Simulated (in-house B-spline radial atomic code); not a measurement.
# Md³⁹⁺: a scan of exact exchange under G0W0

Aim: vary the share of exact exchange in a PBE-based start for Md³⁹⁺ and follow the mean-field level, the G0W0 level and the RPA energy.

Program: an in-house B-spline radial atomic code, version 1. Level of theory: RPA, second order, AC-SOSEX and G0W0 (contour deformation) on a scalar-relativistic mean field, all electrons; no spin-orbit coupling, Breit or QED terms, no two-electron picture change. These are calculated values, not measurements, unless marked.

## (1) The atom as given

```
element                  : mendelevium (Z = 101)
charge                   : +39
electrons                : 62
configuration            : [Kr] 4d10 4f14 5s2
next ion, run as well    : [Kr] 4d10 4f14 5s1
Hamiltonian              : scalar-relativistic (spin-free one-electron X2C), finite nucleus
shares of exact exchange : 0.00, 0.10, 0.20, 0.30, 0.40, 0.50, 0.60, 0.70, 0.80, 0.90, 1.00
```

Outer shells as boxes (Hund's rule):

Md39+
```
[Kr] core
4d [↑↓][↑↓][↑↓][↑↓][↑↓]
4f [↑↓][↑↓][↑↓][↑↓][↑↓][↑↓][↑↓]
5s [↑↓]
```

## (2) Run with 0 % exact exchange

Settings, as recorded:

```ini
Z = 101
electrons = 62.0
configuration = [Kr] 4d10 4f14 5s2
hamiltonian = x2c
method = pbeh
lmax = 9
exact_exchange_fraction = 0.0
rms_radius = 5.892056891708521
spin_polarised = False
box_radius = 2.51
intervals = 60
```

On the command line:

```bash
> python run_gw.py task.json out
```

The settings of every run stand in task.json; they run in order.

From the run's result record (rounded, not every field):

```text
status: converged
energies [hartree]:
  mean_field: -34893.32184
  exx_total: -34884.55763
  exchange: -519.3811657
  rpa: -6.1242684
  rpa_summed: -5.9517909
  direct_second_order: -6.5285562
  second_order_exchange: 1.6809318
  sosex: 1.6326198
rpa_by_multipole [hartree]: [-1.37231, -2.04232, -0.966781, -0.647713, -0.386823, -0.250448, -0.149108, -0.0808011, -0.0362377, -0.0138535, -0.00431805, -0.000945053, -0.000137133]
polarisability [bohr^3: independent particles, RPA]: [0.069961, 0.0529999]
gap [hartree]: 6.87622
levels [hartree]:
  - {"name": "5s", "occ": 1, "e": -59.20138, "sx": -3.187076, "vxc": -2.743477, "sc": -0.1476574, "z": 0.9945121, "qp": -59.79512, "tail": -0.002484085}
  - {"name": "4f", "occ": 1, "e": -68.24206, "sx": -6.919313, "vxc": -5.295628, "sc": 0.109419, "z": 0.9921738, "qp": -69.76427, "tail": -0.007934258}
  - {"name": "4d", "occ": 1, "e": -84.21601, "sx": -7.803368, "vxc": -5.456354, "sc": 0.2810937, "z": 0.9823389, "qp": -86.28892, "tail": -0.006983495}
  - {"name": "4p", "occ": 1, "e": -100.9936, "sx": -8.914753, "vxc": -5.836324, "sc": 0.4645329, "z": 0.9439255, "qp": -103.6135, "tail": -0.00603389}
  - {"name": "5p", "occ": 0, "e": -52.32516, "sx": -1.533416, "vxc": -2.395702, "sc": -0.107383, "z": 0.9940897, "qp": -51.57249, "tail": -0.002228448}
ion_energies [hartree]:
  mean_field: -34833.32904
  exx_total: -34824.94326
  exchange: -517.4954238
  rpa: -5.9649242
  rpa_summed: -5.7945697
  direct_second_order: -6.3371145
  second_order_exchange: 1.6515971
  sosex: 1.6069834
```

It took 5.2 s on 1 thread, shared host.

In the record, exx_total is the Hartree-Fock functional on the start's orbitals, rpa_summed the RPA energy up to lmax and rpa the same with the tail beyond it, gap the smallest same-spin excitation energy of the start. For a level, e is the start's value, sx and sc the exchange and correlation self-energies, vxc the start's own term, z the quasi-particle weight, and qp = e + sx − vxc + sc + tail. Deeper levels of weight under 0.85 meet poles of the self-energy and are not shown.

Highest level 5s: -1610.95 eV in the start, -1627.11 eV after G0W0, weight 0.99.

The largest part of the RPA energy comes from multipole 1 (34 % of the sum).

## (3) Run with 10 % exact exchange

The settings differ from step 2 so:

```diff
@@ -6,3 +6,3 @@
 lmax = 9
-exact_exchange_fraction = 0.0
+exact_exchange_fraction = 0.1
 rms_radius = 5.892056891708521
```

Main fields:

```text
status: converged
energies [hartree]:
  mean_field: -34892.86446
  exx_total: -34884.56881
  exchange: -519.3939818
  rpa: -6.1039552
  rpa_summed: -5.9316587
  direct_second_order: -6.5035412
  second_order_exchange: 1.6753462
  sosex: 1.6276456
rpa_by_multipole [hartree]: [-1.36624, -2.03489, -0.96381, -0.645982, -0.385879, -0.249918, -0.148843, -0.0806736, -0.036192, -0.0138382, -0.00431398, -0.000944259, -0.000137035]
polarisability [bohr^3: independent particles, RPA]: [0.0688774, 0.0523656]
gap [hartree]: 7.007373
levels [hartree]:
  - {"name": "5s", "occ": 1, "e": -59.25004, "sx": -3.183904, "vxc": -2.790257, "sc": -0.1467342, "z": 0.9946201, "qp": -59.7929, "tail": -0.002478726}
  - {"name": "4f", "occ": 1, "e": -68.41081, "sx": -6.919665, "vxc": -5.467378, "sc": 0.1071165, "z": 0.9923388, "qp": -69.76391, "tail": -0.007927873}
  - {"name": "4d", "occ": 1, "e": -84.45753, "sx": -7.805073, "vxc": -5.701748, "sc": 0.2743555, "z": 0.9833709, "qp": -86.29348, "tail": -0.006984268}
  - {"name": "4p", "occ": 1, "e": -101.3086, "sx": -8.916018, "vxc": -6.154623, "sc": 0.4448032, "z": 0.9616761, "qp": -103.6313, "tail": -0.00614185}
  - {"name": "5p", "occ": 0, "e": -52.24267, "sx": -1.52864, "vxc": -2.308181, "sc": -0.1062958, "z": 0.9942277, "qp": -51.57164, "tail": -0.002220292}
ion_energies [hartree]:
  mean_field: -34832.90468
  exx_total: -34824.95459
  exchange: -517.5097722
  rpa: -5.9458367
  rpa_summed: -5.775657
  direct_second_order: -6.3139314
  second_order_exchange: 1.6463632
  sosex: 1.6022567
```

It took 5.2 s on 1 thread, shared host.

Highest level 5s: -1612.28 eV in the start, -1627.05 eV after G0W0, weight 0.99.

## (4) Run with 20 % exact exchange

The settings differ from step 3 so:

```diff
@@ -6,3 +6,3 @@
 lmax = 9
-exact_exchange_fraction = 0.1
+exact_exchange_fraction = 0.2
 rms_radius = 5.892056891708521
```

Main fields:

```text
status: converged
energies [hartree]:
  mean_field: -34892.40829
  exx_total: -34884.57878
  exchange: -519.4067715
  rpa: -6.0838458
  rpa_summed: -5.91173
  direct_second_order: -6.4788297
  second_order_exchange: 1.6698342
  sosex: 1.6227274
rpa_by_multipole [hartree]: [-1.36023, -2.02755, -0.960866, -0.644264, -0.384943, -0.249391, -0.148579, -0.0805467, -0.0361463, -0.013823, -0.00430993, -0.000943466, -0.000136936]
polarisability [bohr^3: independent particles, RPA]: [0.0678318, 0.0517495]
gap [hartree]: 7.138338
levels [hartree]:
  - {"name": "5s", "occ": 1, "e": -59.29864, "sx": -3.180733, "vxc": -2.836975, "sc": -0.1458322, "z": 0.9947246, "qp": -59.7907, "tail": -0.002473652}
  - {"name": "4f", "occ": 1, "e": -68.57961, "sx": -6.920014, "vxc": -5.639174, "sc": 0.1048665, "z": 0.9924978, "qp": -69.76351, "tail": -0.00792285}
  - {"name": "4d", "occ": 1, "e": -84.69915, "sx": -7.806773, "vxc": -5.947244, "sc": 0.2679712, "z": 0.9841598, "qp": -86.29769, "tail": -0.006981634}
  - {"name": "4p", "occ": 1, "e": -101.6238, "sx": -8.917282, "vxc": -6.473071, "sc": 0.4294761, "z": 0.9683331, "qp": -103.6447, "tail": -0.006179837}
  - {"name": "5p", "occ": 0, "e": -52.1603, "sx": -1.523881, "vxc": -2.220891, "sc": -0.1052368, "z": 0.9943604, "qp": -51.57074, "tail": -0.002212449}
ion_energies [hartree]:
  mean_field: -34832.48154
  exx_total: -34824.96468
  exchange: -517.5240885
  rpa: -5.9269309
  rpa_summed: -5.7569255
  direct_second_order: -6.2910084
  second_order_exchange: 1.6411917
  sosex: 1.5975825
```

Wall time 5.2 s (1 thread, shared host).

G0W0 moves 5s down by 13.4 eV, to -1626.99 eV.

## (5) Run with 30 % exact exchange

The settings differ from step 4 so:

```diff
@@ -6,3 +6,3 @@
 lmax = 9
-exact_exchange_fraction = 0.2
+exact_exchange_fraction = 0.3
 rms_radius = 5.892056891708521
```

Main fields:

```text
status: converged
energies [hartree]:
  mean_field: -34891.95332
  exx_total: -34884.58754
  exchange: -519.4195349
  rpa: -6.0639389
  rpa_summed: -5.8920032
  direct_second_order: -6.4544168
  second_order_exchange: 1.6643934
  sosex: 1.6178666
rpa_by_multipole [hartree]: [-1.35428, -2.0203, -0.957948, -0.642559, -0.384014, -0.248868, -0.148317, -0.0804204, -0.0361009, -0.0138079, -0.00430588, -0.000942674, -0.000136837]
polarisability [bohr^3: independent particles, RPA]: [0.0668223, 0.0511507]
gap [hartree]: 7.269116
levels [hartree]:
  - {"name": "5s", "occ": 1, "e": -59.34717, "sx": -3.177564, "vxc": -2.883631, "sc": -0.1449378, "z": 0.9948258, "qp": -59.78851, "tail": -0.002468298}
  - {"name": "4f", "occ": 1, "e": -68.74846, "sx": -6.920362, "vxc": -5.811015, "sc": 0.1026808, "z": 0.9926509, "qp": -69.76304, "tail": -0.007916348}
  - {"name": "4d", "occ": 1, "e": -84.94088, "sx": -7.808468, "vxc": -6.192842, "sc": 0.2618836, "z": 0.9847755, "qp": -86.3016, "tail": -0.006980761}
  - {"name": "4p", "occ": 1, "e": -101.9391, "sx": -8.918546, "vxc": -6.791666, "sc": 0.4162146, "z": 0.9717807, "qp": -103.6559, "tail": -0.00619631}
  - {"name": "5p", "occ": 0, "e": -52.07805, "sx": -1.519139, "vxc": -2.13383, "sc": -0.104197, "z": 0.9944881, "qp": -51.56976, "tail": -0.002204334}
ion_energies [hartree]:
  mean_field: -34832.05962
  exx_total: -34824.97352
  exchange: -517.5383729
  rpa: -5.9082016
  rpa_summed: -5.7383701
  direct_second_order: -6.2683381
  second_order_exchange: 1.6360806
  sosex: 1.5929578
```

It took 5.1 s on 1 thread, shared host.

G0W0 moves 5s down by 12.0 eV, to -1626.93 eV.

## (6) Run with 40 % exact exchange

The settings differ from step 5 so:

```diff
@@ -6,3 +6,3 @@
 lmax = 9
-exact_exchange_fraction = 0.3
+exact_exchange_fraction = 0.4
 rms_radius = 5.892056891708521
```

Main fields:

```text
status: converged
energies [hartree]:
  mean_field: -34891.49956
  exx_total: -34884.59508
  exchange: -519.4322722
  rpa: -6.0442286
  rpa_summed: -5.8724725
  direct_second_order: -6.4302935
  second_order_exchange: 1.6590218
  sosex: 1.6130603
rpa_by_multipole [hartree]: [-1.3484, -2.01313, -0.955057, -0.640868, -0.383091, -0.248348, -0.148057, -0.0802948, -0.0360556, -0.0137928, -0.00430185, -0.000941885, -0.000136739]
polarisability [bohr^3: independent particles, RPA]: [0.0658469, 0.0505685]
gap [hartree]: 7.399708
levels [hartree]:
  - {"name": "5s", "occ": 1, "e": -59.39563, "sx": -3.174396, "vxc": -2.930224, "sc": -0.1440572, "z": 0.9949237, "qp": -59.78632, "tail": -0.00246295}
  - {"name": "4f", "occ": 1, "e": -68.91736, "sx": -6.920708, "vxc": -5.9829, "sc": 0.1005501, "z": 0.9927986, "qp": -69.76253, "tail": -0.007909809}
  - {"name": "4d", "occ": 1, "e": -85.18271, "sx": -7.810159, "vxc": -6.438541, "sc": 0.2560306, "z": 0.9852608, "qp": -86.30528, "tail": -0.006978417}
  - {"name": "4p", "occ": 1, "e": -102.2545, "sx": -8.91981, "vxc": -7.11041, "sc": 0.4041362, "z": 0.9734199, "qp": -103.666, "tail": -0.006201249}
  - {"name": "5p", "occ": 0, "e": -51.99592, "sx": -1.514414, "vxc": -2.046997, "sc": -0.1031796, "z": 0.994611, "qp": -51.56871, "tail": -0.002196242}
ion_energies [hartree]:
  mean_field: -34831.63893
  exx_total: -34824.98114
  exchange: -517.5526256
  rpa: -5.8896456
  rpa_summed: -5.7199875
  direct_second_order: -6.2459152
  second_order_exchange: 1.6310284
  sosex: 1.5883816
```

Wall time 5.1 s (1 thread, shared host).

The 5s level moves from -1616.24 to -1626.87 eV (weight 0.99).

## (7) Run with 50 % exact exchange

The settings differ from step 6 so:

```diff
@@ -6,3 +6,3 @@
 lmax = 9
-exact_exchange_fraction = 0.4
+exact_exchange_fraction = 0.5
 rms_radius = 5.892056891708521
```

Main fields:

```text
status: converged
energies [hartree]:
  mean_field: -34891.04699
  exx_total: -34884.60142
  exchange: -519.4449834
  rpa: -6.0247108
  rpa_summed: -5.8531339
  direct_second_order: -6.4064526
  second_order_exchange: 1.6537173
  sosex: 1.6083069
rpa_by_multipole [hartree]: [-1.34257, -2.00604, -0.952191, -0.639189, -0.382175, -0.247832, -0.147797, -0.0801698, -0.0360105, -0.0137777, -0.00429782, -0.000941096, -0.000136641]
polarisability [bohr^3: independent particles, RPA]: [0.0649039, 0.0500022]
gap [hartree]: 7.530113
levels [hartree]:
  - {"name": "5s", "occ": 1, "e": -59.44402, "sx": -3.171229, "vxc": -2.976755, "sc": -0.1431901, "z": 0.9950186, "qp": -59.78415, "tail": -0.002457608}
  - {"name": "4f", "occ": 1, "e": -69.0863, "sx": -6.921053, "vxc": -6.15483, "sc": 0.09847228, "z": 0.9929411, "qp": -69.76196, "tail": -0.007903237}
  - {"name": "4d", "occ": 1, "e": -85.42466, "sx": -7.811846, "vxc": -6.684341, "sc": 0.2503702, "z": 0.9856431, "qp": -86.30876, "tail": -0.006975019}
  - {"name": "4p", "occ": 1, "e": -102.5701, "sx": -8.921073, "vxc": -7.429302, "sc": 0.3924666, "z": 0.9544844, "qp": -103.6755, "tail": -0.006075405}
  - {"name": "5p", "occ": 0, "e": -51.91391, "sx": -1.509706, "vxc": -1.960392, "sc": -0.1021837, "z": 0.9947294, "qp": -51.5676, "tail": -0.002188173}
ion_energies [hartree]:
  mean_field: -34831.21946
  exx_total: -34824.98752
  exchange: -517.5668468
  rpa: -5.8712597
  rpa_summed: -5.7017746
  direct_second_order: -6.2237343
  second_order_exchange: 1.6260336
  sosex: 1.5838526
```

It took 5.1 s on 1 thread, shared host.

The 5s level moves from -1617.55 to -1626.81 eV (weight 1.00).

(Part 1 of 2 ends here.)
